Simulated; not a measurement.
# Pa: a line through an energy map, part 2 of 2

Aim: follow the energy of Pa (I4/mmm, No. 139; 1 atom in the cell) along one coordinate, c/a of the conventional cell, with the other held at volume per atom = 25.54 Å³.

DFT PBE, scalar-relativistic, plane waves, PAW.

**8. Grid point (25.54 Å³, 0.811)**

The input, input.yaml:

```yaml
crystal:
  lattice:
    - [-1.989140561, 1.989140561, 1.613979327]
    - [1.989140561, -1.989140561, 1.613979327]
    - [1.989140561, 1.989140561, -1.613979327]
  atoms:
    - { symbol: Pa, position: [0.0, 0.0, 0.0] }
basis:
  ecutwfc: 420
kpoints:
  mp_grid: { grid: [20, 20, 20] }
hamiltonian:
  xc: pbe
scf:
  occupations: { method: gaussian, width: 0.15 }
output:
  forces: true
  stress: true
  eigenvalues: true
```

On the command line:

```bash
dft run input.yaml --threads 2 --pin off --max-ram 5120MiB --backend cpu --events-out ev --progress --plain --runs-dir out
```

The program printed:

```text
Warning: RAYON_NUM_THREADS=2 ignored (pool sized by the plan → 2); use --threads N
band count auto-derived: 16 (N_el = 13.0; filled up to band 7; 11 by the electrons, moments and atoms)
Engine: dft, x86_64-unknown-linux-gnu
Pseudopotentials: kind: paw
Pseudopotential: Pa, paw, valence charge 13, recommended cutoff 420 eV (normal), Pa.paw
Functional definition: PBE
  parameter kappa = 0.804
  parameter beta = 0.06672455060314922
  exchange = pbe_x(kappa = kappa, mu = beta*pi^2/3)
  correlation = pbe_c(beta = beta)
Crystal: 1 atoms, lattice volume = 25.544 Å³
Basis set: ecut = 420 eV, 513 PW (Γ), exchange–correlation on 48×48×48 points (8 copies of the dense FFT grid, shifted against one another)
Bands: 16, of which v1, the nominal top of the filled ones, is band 7 counted from 1 (6 counted from 0)
Symmetry: 16 space group operations
Space group: I4/mmm (ITA 139), of the structure as read, at distance tolerance 2.9e-5 Å
k-points: 641 of 8000
Non-local potential: Pa, projectors of the file, l = 0: 3, l = 1: 2, l = 2: 2, l = 3: 3
PAW form: soft (Blöchl's): semilocal exchange-correlation on the pseudo side does not see the compensation charge
PAW one-centre angular grid: Pa, 590 points (default); XC on 64 Gauss nodes
Initial density: superposition of atomic densities (neutral atoms: chi_scale 0, normalization atom), corrected by the library's trained network
Initial wavefunctions: pseudopotential atomic-orbital guess
Functional: x = pbe(κ = 0.804, μ = 0.2195149727645171), c = pbe(β = 0.06672455060314922)
SCF iter   1: F=—  HF=-13647.810736 eV  |F-HF|=—  |Δ(HF+E_count)|=         —  Δρ=1.08e-2  dr2=8.28e-3  ethr=1.77e-3  ⟨swp⟩=5.5  Hψ=56548  notcnv=0
preconditioner: auto → none  [metal: Δε(μ)=0.001 eV  Ē_g=13.337 eV  σ=0.150 eV  W_gap=0.00  n_scr=4 (ndim 8)  ℏωp=24.4 eV  f_vac=0.000  D(μ)=2.53/eV (n_scr^D=34)  sad-step TF]
SCF iter   2: F=—  HF=-13647.815249 eV  |F-HF|=—  |Δ(HF+E_count)|=   4.51e-3  Δρ=6.34e-3  dr2=3.10e-3  ethr=6.37e-5  ⟨swp⟩=1.0  Hψ=15427  notcnv=0
SCF iter   3: F=—  HF=-13647.817420 eV  |F-HF|=—  |Δ(HF+E_count)|=   2.17e-3  Δρ=4.26e-4  dr2=3.66e-5  ethr=2.39e-5  ⟨swp⟩=2.0  Hψ=12406  notcnv=0
SCF iter   4: F=—  HF=-13647.817420 eV  |F-HF|=—  |Δ(HF+E_count)|=   6.39e-7  Δρ=1.46e-4  dr2=4.35e-6  ethr=2.82e-7  ⟨swp⟩=2.4  Hψ=13396  notcnv=0
iter 5 did not close the SCF: its close was put off for the readings that it lacked (scf_convergence_deferred on its scf_iter line)
SCF iter   5: F=-13647.817419 eV  HF=-13647.817419 eV  |F-HF|=2.56e-9  |Δ(HF+E_count)|=   1.06e-6  Δρ=2.59e-5  dr2=8.84e-8  ethr=3.35e-8  ⟨swp⟩=1.9  Hψ=11632  notcnv=0
SCF iter   6: F=-13647.817419 eV  HF=-13647.817419 eV  |F-HF|=8.19e-11  |Δ(HF+E_count)|=   2.67e-8  Δρ=4.24e-6  dr2=2.42e-9  ethr=6.80e-10  ⟨swp⟩=6.2  Hψ=40484  notcnv=0
SCF 1 converged in 6 iterations: F = -13647.817419 eV  dr2 = 2.42e-9
SCF converged after 6 iterations
Free energy (F): -13647.817419 eV
Harris-Foulkes:  -13647.817419 eV  (|F-HF|=8.19e-11)
Internal energy: -13647.789003 eV  (E = F + TS)
E sigma→0 (E₀):  -13647.803211 eV
Entropy (-TS):   -0.028416 eV (-28.416 meV/atom)
Fermi energy:    19.566257 eV
--- Per-component energies (eV) ---
  E_band       = 55.700252
  E_kinetic    = 250.714191
  E_local      = -297.335742  (includes V_loc(G=0)·N_el)
  E_nonlocal   = 189.908021
  E_hartree    = 96.381490
  E_xc         = -236.146841
  E_vxc        = -179.905082  (∫ρ·V_xc dr)
  E_paw        = -12460.163716  (= ΣΔE_a)
  E_vpaw       = -100.444392  (= ΣTr[D̂ρ^β])
  E_aug_tail   = 0.000004  (compensation charges beyond the density's cutoff)
  E_ewald      = -1191.146410
  E_smearing   = -0.028416  (= −TS)
  E_closure    = 0.000000  (closes the sum)
  Σ components = -13647.817419   (vs F -13647.817419, Δ=0.00e0)
--- Forces (eV/Å), atoms counted from 1 ---
  atom   1  Pa    -0.00000000     0.00000000    -0.00000000
  max |Σ_I F_I| component: 9.86e-32 eV/Å
--- Stress (GPa, compression-positive) ---
       -2.828475       0.000000       0.000000
        0.000000      -2.828475       0.000000
       -0.000000      -0.000000      -2.875140
  P = ⅓ Tr σ = -2.8440 GPa (-28.440 kbar)
--- Band table (eV; the first three rows and the last of 641) ---
  k-point 0: bands = ["-22.3326", "2.8752", "2.8752", "3.3829", "14.9295", "19.2351", "19.2351", "19.3478", "20.2151", "21.3250", "21.3250", "22.1225", "22.2967", "22.3181", "22.8745", "22.8745"]
  k-point 1: bands = ["-22.3239", "2.7600", "2.8810", "3.3634", "15.0707", "19.0906", "19.2313", "19.5263", "20.2244", "21.3198", "21.3225", "22.0438", "22.1414", "22.3041", "22.8437", "23.2481"]
  k-point 2: bands = ["-22.2987", "2.4400", "2.8977", "3.3071", "15.4486", "18.9600", "19.2207", "19.7677", "20.2523", "21.3179", "21.3271", "21.6953", "22.1873", "22.3032", "22.7544", "23.9135"]
  k-point 640: bands = ["-21.6415", "0.2279", "0.2279", "1.8504", "15.6917", "16.3960", "20.1056", "20.6304", "20.6304", "20.9561", "21.6997", "21.6997", "21.8733", "29.3922", "29.3922", "30.2868"]
```

It took 11 s on 2 threads of Intel Xeon Platinum 8488C (Sapphire Rapids), shared host; peak memory 0.57 GiB.

On the map this point reads 7 meV/atom.

**9. Grid point (25.54 Å³, 0.833)**

The input, input.yaml:

```yaml
crystal:
  lattice:
    - [-1.9714774142, 1.9714774142, 1.643029277]
    - [1.9714774142, -1.9714774142, 1.643029277]
    - [1.9714774142, 1.9714774142, -1.643029277]
  atoms:
    - { symbol: Pa, position: [0.0, 0.0, 0.0] }
basis:
  ecutwfc: 420
kpoints:
  mp_grid: { grid: [20, 20, 20] }
hamiltonian:
  xc: pbe
scf:
  occupations: { method: gaussian, width: 0.15 }
output:
  forces: true
  stress: true
  eigenvalues: true
  write_density: true
  write_potential: true
  elf: true
  volumetric_format: npy
```

On the command line:

```bash
dft run input.yaml --threads 2 --pin off --max-ram 5120MiB --backend cpu --events-out ev --progress --plain --runs-dir out
```

The program printed:

```text
[... 29 lines left out ...]
SCF 1 converged in 6 iterations: F = -13647.811480 eV  dr2 = 6.39e-9
SCF converged after 6 iterations
Free energy (F): -13647.811480 eV
Harris-Foulkes:  -13647.811480 eV  (|F-HF|=2.87e-9)
Internal energy: -13647.783477 eV  (E = F + TS)
E sigma→0 (E₀):  -13647.797479 eV
Entropy (-TS):   -0.028002 eV (-28.002 meV/atom)
Fermi energy:    19.578691 eV
--- Per-component energies (eV) ---
  E_band       = 55.823701
  E_kinetic    = 250.641774
  E_local      = -296.035903  (includes V_loc(G=0)·N_el)
  E_nonlocal   = 189.900497
  E_hartree    = 95.816065
  E_xc         = -236.122598
  E_vxc        = -179.868680  (∫ρ·V_xc dr)
  E_paw        = -12460.158942  (= ΣΔE_a)
  E_vpaw       = -100.445806  (= ΣTr[D̂ρ^β])
  E_aug_tail   = 0.000004  (compensation charges beyond the density's cutoff)
  E_ewald      = -1191.824375
  E_smearing   = -0.028002  (= −TS)
  E_closure    = 0.000000  (closes the sum)
  Σ components = -13647.811480   (vs F -13647.811480, Δ=0.00e0)
--- Forces (eV/Å), atoms counted from 1 ---
  atom   1  Pa    -0.00000000     0.00000000     0.00000000
  max |Σ_I F_I| component: 9.86e-32 eV/Å
--- Stress (GPa, compression-positive) ---
       -1.489029       0.000000       0.000000
        0.000000      -1.489029      -0.000000
        0.000000      -0.000000      -5.558369
  P = ⅓ Tr σ = -2.8455 GPa (-28.455 kbar)
--- Band table (eV; the first three rows and the last of 641) ---
  k-point 0: bands = ["-22.3208", "2.9122", "2.9122", "3.3068", "14.9200", "19.2546", "19.2546", "19.5548", "20.1103", "21.3814", "21.3814", "22.2423", "22.3406", "22.4592", "22.5872", "22.5872"]
  k-point 1: bands = ["-22.3119", "2.7958", "2.9174", "3.2858", "15.0642", "19.1380", "19.2514", "19.6977", "20.1174", "21.3768", "21.3830", "21.9568", "22.2795", "22.4711", "22.5584", "23.0444"]
  k-point 2: bands = ["-22.2858", "2.4726", "2.9324", "3.2254", "15.4509", "18.9903", "19.2424", "19.9303", "20.1385", "21.3664", "21.4098", "21.6000", "22.2767", "22.4754", "22.5009", "23.7316"]
  k-point 640: bands = ["-21.6130", "0.2700", "0.2700", "1.6665", "15.7114", "16.3300", "20.0466", "20.6420", "20.6420", "20.8904", "21.7624", "21.7624", "21.8853", "29.3243", "29.3243", "30.1429"]
```

Run time: 13 s. Hardware: 2 threads of Intel Xeon Platinum 8488C (Sapphire Rapids), shared host; peak memory 0.57 GiB.

The maps below are laid out on this run's own conventional cell (a, b, c = 3.943, 3.943, 3.286 Å).

Density in a lattice plane of the grid's cell (edges 3.94 and 3.29 Å, at 0.000 of the third edge), which holds Pa.

Ten even steps from '0' (0.15 e/Å³) to '9' (2.19 e/Å³):
```
998875310000000001357889
888864210000000001246888
887653100000000000135678
655432100000000000123455
332211000000000000011223
111100000000000000000111
000000000000000000000000
000000000000000000000000
000000000000000000000000
111100000000000000000111
332211000000000000011223
655432100000000000123455
887653100000000000135678
888864210000000001246888
998875310000000001357889
999876320000000002367899
```
Columns run along the first of these edges and rows up along the second, over one cell in 24 and 16 even steps from the bottom left corner. Atoms in the plane (fractional): Pa at (0.00, 0.00).

ELF in the same plane.

Values, 10 rows by 12 columns:
```
0.08 0.37 0.68 0.57 0.26 0.26 0.35 0.26 0.26 0.57 0.68 0.37
0.55 0.70 0.70 0.42 0.23 0.27 0.34 0.27 0.23 0.42 0.70 0.70
0.52 0.56 0.49 0.32 0.28 0.32 0.34 0.32 0.28 0.31 0.49 0.56
0.22 0.26 0.32 0.38 0.40 0.37 0.35 0.37 0.40 0.38 0.32 0.26
0.15 0.21 0.34 0.47 0.47 0.40 0.35 0.40 0.47 0.47 0.34 0.21
0.22 0.26 0.32 0.38 0.40 0.37 0.35 0.37 0.40 0.38 0.32 0.26
0.52 0.56 0.49 0.31 0.28 0.32 0.34 0.32 0.28 0.32 0.49 0.56
0.55 0.70 0.70 0.42 0.23 0.27 0.34 0.27 0.23 0.42 0.70 0.70
0.08 0.37 0.68 0.57 0.26 0.26 0.35 0.26 0.26 0.57 0.68 0.37
0.02 0.12 0.62 0.64 0.29 0.26 0.35 0.26 0.29 0.64 0.62 0.12
```
Columns run along the first of these edges and rows up along the second, over one cell in 12 and 10 even steps from the bottom left corner. Atoms in the plane (fractional): Pa at (0.00, 0.00).

Both are smooth fields of the valence electrons: close to the nuclei they are not physical.

Maxima of ELF outside the ion cores: 0.49 between the atoms, 2.0 Å from Pa.

That is 13 meV/atom from the zero.

**10. The run at (25.54 Å³, 0.856)**

The input, input.yaml:

```yaml
crystal:
  lattice:
    - [-1.9540483071, 1.9540483071, 1.672469946]
    - [1.9540483071, -1.9540483071, 1.672469946]
    - [1.9540483071, 1.9540483071, -1.672469946]
  atoms:
    - { symbol: Pa, position: [0.0, 0.0, 0.0] }
basis:
  ecutwfc: 420
kpoints:
  mp_grid: { grid: [20, 20, 20] }
hamiltonian:
  xc: pbe
scf:
  occupations: { method: gaussian, width: 0.15 }
output:
  forces: true
  stress: true
  eigenvalues: true
```

On the command line:

```bash
dft run input.yaml --threads 2 --pin off --max-ram 5120MiB --backend cpu --events-out ev --progress --plain --runs-dir out
```

The program printed:

```text
[... 30 lines left out ...]
SCF 1 converged in 6 iterations: F = -13647.794387 eV  dr2 = 1.34e-9
SCF converged after 6 iterations
Free energy (F): -13647.794387 eV
Harris-Foulkes:  -13647.794387 eV  (|F-HF|=1.03e-9)
Internal energy: -13647.767088 eV  (E = F + TS)
E sigma→0 (E₀):  -13647.780738 eV
Entropy (-TS):   -0.027299 eV (-27.299 meV/atom)
Fermi energy:    19.587202 eV
--- Per-component energies (eV) ---
  E_band       = 55.924726
  E_kinetic    = 250.602205
  E_local      = -295.022743  (includes V_loc(G=0)·N_el)
  E_nonlocal   = 189.883582
  E_hartree    = 95.371613
  E_xc         = -236.109135
  E_vxc        = -179.847203  (∫ρ·V_xc dr)
  E_paw        = -12460.146465  (= ΣΔE_a)
  E_vpaw       = -100.434142  (= ΣTr[D̂ρ^β])
  E_aug_tail   = 0.000003  (compensation charges beyond the density's cutoff)
  E_ewald      = -1192.346148
  E_smearing   = -0.027299  (= −TS)
  E_closure    = 0.000000  (closes the sum)
  Σ components = -13647.794387   (vs F -13647.794387, Δ=0.00e0)
--- Forces (eV/Å), atoms counted from 1 ---
  atom   1  Pa    -0.00000000     0.00000000     0.00000000
  max |Σ_I F_I| component: 9.86e-32 eV/Å
--- Stress (GPa, compression-positive) ---
       -0.087271       0.000000       0.000000
        0.000000      -0.087271      -0.000000
        0.000000       0.000000      -8.090718
  P = ⅓ Tr σ = -2.7551 GPa (-27.551 kbar)
--- Band table (eV; the first three rows and the last of 641) ---
  k-point 0: bands = ["-22.3128", "2.9431", "2.9431", "3.2420", "14.9124", "19.2753", "19.2753", "19.7692", "20.0061", "21.4366", "21.4366", "22.1844", "22.3220", "22.3220", "22.3612", "22.7956"]
  k-point 1: bands = ["-22.3037", "2.8257", "2.9476", "3.2195", "15.0595", "19.1742", "19.2727", "19.8870", "20.0102", "21.4297", "21.4450", "21.8465", "22.2491", "22.2960", "22.8010", "22.8867"]
  k-point 2: bands = ["-22.2769", "2.4999", "2.9606", "3.1548", "15.4552", "19.0172", "19.2653", "20.0223", "20.0982", "21.4129", "21.4922", "21.4966", "22.2215", "22.2470", "22.8153", "23.5781"]
  k-point 640: bands = ["-21.5903", "0.3136", "0.3136", "1.4917", "15.7336", "16.2663", "19.9943", "20.6496", "20.6496", "20.8337", "21.8166", "21.8166", "21.8968", "29.2748", "29.2748", "30.0015"]
```

Wall time 11 s (2 threads of Intel Xeon Platinum 8488C (Sapphire Rapids), shared host); peak memory 0.57 GiB.

Energy on the map's scale: 30 meV/atom.

**11. Point (25.54 Å³, 0.879)**

input.yaml, as its differences from that of step 10:

```diff
@@ -2,5 +2,5 @@
   lattice:
-    - [-1.9540483071, 1.9540483071, 1.672469946]
-    - [1.9540483071, -1.9540483071, 1.672469946]
-    - [1.9540483071, 1.9540483071, -1.672469946]
+    - [-1.9367053164, 1.9367053164, 1.7025576436]
+    - [1.9367053164, -1.9367053164, 1.7025576436]
+    - [1.9367053164, 1.9367053164, -1.7025576436]
   atoms:
```

On the command line:

```bash
dft run input.yaml --threads 2 --pin off --max-ram 5120MiB --backend cpu --events-out ev --progress --plain --runs-dir out
```

The program printed:

```text
Warning: RAYON_NUM_THREADS=2 ignored (pool sized by the plan → 2); use --threads N
band count auto-derived: 16 (N_el = 13.0; filled up to band 7; 11 by the electrons, moments and atoms)
[... 8 set-up lines as earlier in the session ...]
Crystal: 1 atoms, lattice volume = 25.544 Å³
Basis set: ecut = 420 eV, 521 PW (Γ), exchange–correlation on 48×48×48 points (8 copies of the dense FFT grid, shifted against one another)
Bands: 16, of which v1, the nominal top of the filled ones, is band 7 counted from 1 (6 counted from 0)
[... 2 set-up lines as earlier in the session ...]
k-points: 641 of 8000
[... 6 set-up lines as earlier in the session ...]
SCF iter   1: F=—  HF=-13647.759958 eV  |F-HF|=—  |Δ(HF+E_count)|=         —  Δρ=1.03e-2  dr2=6.88e-3  ethr=1.77e-3  ⟨swp⟩=5.5  Hψ=56693  notcnv=0
preconditioner: auto → none  [metal: Δε(μ)=0.004 eV  Ē_g=13.324 eV  σ=0.150 eV  W_gap=0.01  n_scr=4 (ndim 8)  ℏωp=24.4 eV  f_vac=0.000  D(μ)=2.43/eV (n_scr^D=34)  sad-step TF]
SCF iter   2: F=—  HF=-13647.764329 eV  |F-HF|=—  |Δ(HF+E_count)|=   4.37e-3  Δρ=6.10e-3  dr2=2.71e-3  ethr=5.29e-5  ⟨swp⟩=1.0  Hψ=15433  notcnv=0  defer=2
SCF iter   3: F=—  HF=-13647.766406 eV  |F-HF|=—  |Δ(HF+E_count)|=   2.08e-3  Δρ=3.13e-4  dr2=1.01e-5  ethr=2.08e-5  ⟨swp⟩=2.0  Hψ=12618  notcnv=0  defer=2
SCF iter   4: F=—  HF=-13647.766414 eV  |F-HF|=—  |Δ(HF+E_count)|=   8.70e-6  Δρ=8.51e-5  dr2=1.30e-6  ethr=7.78e-8  ⟨swp⟩=2.4  Hψ=13266  notcnv=0  defer=2
SCF iter   5: F=—  HF=-13647.766414 eV  |F-HF|=—  |Δ(HF+E_count)|=   2.89e-8  Δρ=3.68e-5  dr2=2.97e-7  ethr=9.99e-9  ⟨swp⟩=2.1  Hψ=13259  notcnv=0  defer=2
SCF iter   6: F=-13647.766414 eV  HF=-13647.766414 eV  |F-HF|=1.39e-8  |Δ(HF+E_count)|=   1.02e-7  Δρ=9.82e-6  dr2=1.95e-8  ethr=7.69e-10  ⟨swp⟩=7.6  Hψ=36184  notcnv=0
SCF 1 converged in 6 iterations: F = -13647.766414 eV  dr2 = 1.95e-8
SCF converged after 6 iterations
Free energy (F): -13647.766414 eV
Harris-Foulkes:  -13647.766414 eV  (|F-HF|=1.39e-8)
Internal energy: -13647.738964 eV  (E = F + TS)
E sigma→0 (E₀):  -13647.752689 eV
Entropy (-TS):   -0.027450 eV (-27.450 meV/atom)
Fermi energy:    19.591884 eV
--- Per-component energies (eV) ---
  E_band       = 56.007027
  E_kinetic    = 250.595512
  E_local      = -294.235436  (includes V_loc(G=0)·N_el)
  E_nonlocal   = 189.841048
  E_hartree    = 95.023445
  E_xc         = -236.110378
  E_vxc        = -179.845352  (∫ρ·V_xc dr)
  E_paw        = -12460.115584  (= ΣΔE_a)
  E_vpaw       = -100.395331  (= ΣTr[D̂ρ^β])
  E_aug_tail   = 0.000003  (compensation charges beyond the density's cutoff)
  E_ewald      = -1192.737574
  E_smearing   = -0.027450  (= −TS)
  E_closure    = -0.000000  (closes the sum)
  Σ components = -13647.766414   (vs F -13647.766414, Δ=0.00e0)
--- Forces (eV/Å), atoms counted from 1 ---
  atom   1  Pa    -0.00000000     0.00000000     0.00000000
  max |Σ_I F_I| component: 1.73e-31 eV/Å
--- Stress (GPa, compression-positive) ---
        1.275440       0.000000       0.000000
        0.000000       1.275440      -0.000000
        0.000000      -0.000000     -10.245111
  P = ⅓ Tr σ = -2.5647 GPa (-25.647 kbar)
--- Band table (eV; the first three rows and the last of 641) ---
  k-point 0: bands = ["-22.3084", "2.9688", "2.9688", "3.1858", "14.9064", "19.2974", "19.2974", "19.9017", "19.9931", "21.4904", "21.4904", "22.0765", "22.0765", "22.1203", "22.3786", "23.1319"]
  k-point 1: bands = ["-22.2990", "2.8507", "2.9724", "3.1618", "15.0566", "19.2058", "19.2955", "19.9020", "20.0900", "21.4808", "21.5062", "21.7168", "22.0542", "22.2050", "22.7724", "23.1309"]
  k-point 2: bands = ["-22.2715", "2.5230", "2.9830", "3.0927", "15.4616", "19.0430", "19.2900", "19.9028", "20.2707", "21.3871", "21.4570", "21.5759", "21.9905", "22.2101", "23.1297", "23.4486"]
  k-point 640: bands = ["-21.5732", "0.3596", "0.3596", "1.3231", "15.7591", "16.2041", "19.9486", "20.6537", "20.6537", "20.7839", "21.8613", "21.8613", "21.9067", "29.2423", "29.2423", "29.8642"]
```

Wall time 12 s (2 threads of Intel Xeon Platinum 8488C (Sapphire Rapids), shared host); peak memory 0.55 GiB.

That is 58 meV/atom from the zero.

**12. The line in numbers**

This closing draws on all 2 parts.

```
c/a of the conventional cell  step  energy (meV/atom)  slope (meV/atom per unit)  pressure (GPa)
                       0.749     3                 68                      −2070           −1.87
                       0.769     4                 33                      −1319           −2.35
                       0.790     5                 13                       −607           −2.69
                       0.811     8                  7                          6           −2.84
                       0.833     9                 13                        519           −2.85
                       0.856    10                 30                        994           −2.75
                       0.879    11                 58                       1393           −2.56
```

Energies count from the relaxed crystal. Slopes come from the forces (and the stress, where the cell changes), not from differences of energies.

| run | outcome |
| --- | --- |
| step 6, run with max_iter 3 (against step 5) | not converged, 3 SCF cycles |

What this shows: The lowest point of the line is at 0.811, 7 meV/atom from the zero. Energies and slopes round the minimum, fitted together, put the minimum at 0.8112, with a curvature of about 26000 meV/atom per (unit)². The highest point computed, at 0.749, lies 60 meV/atom above the lowest. This is one cut through a surface in two coordinates; the map's lowest point lies off it. Spin-orbit coupling is left out for Pa.
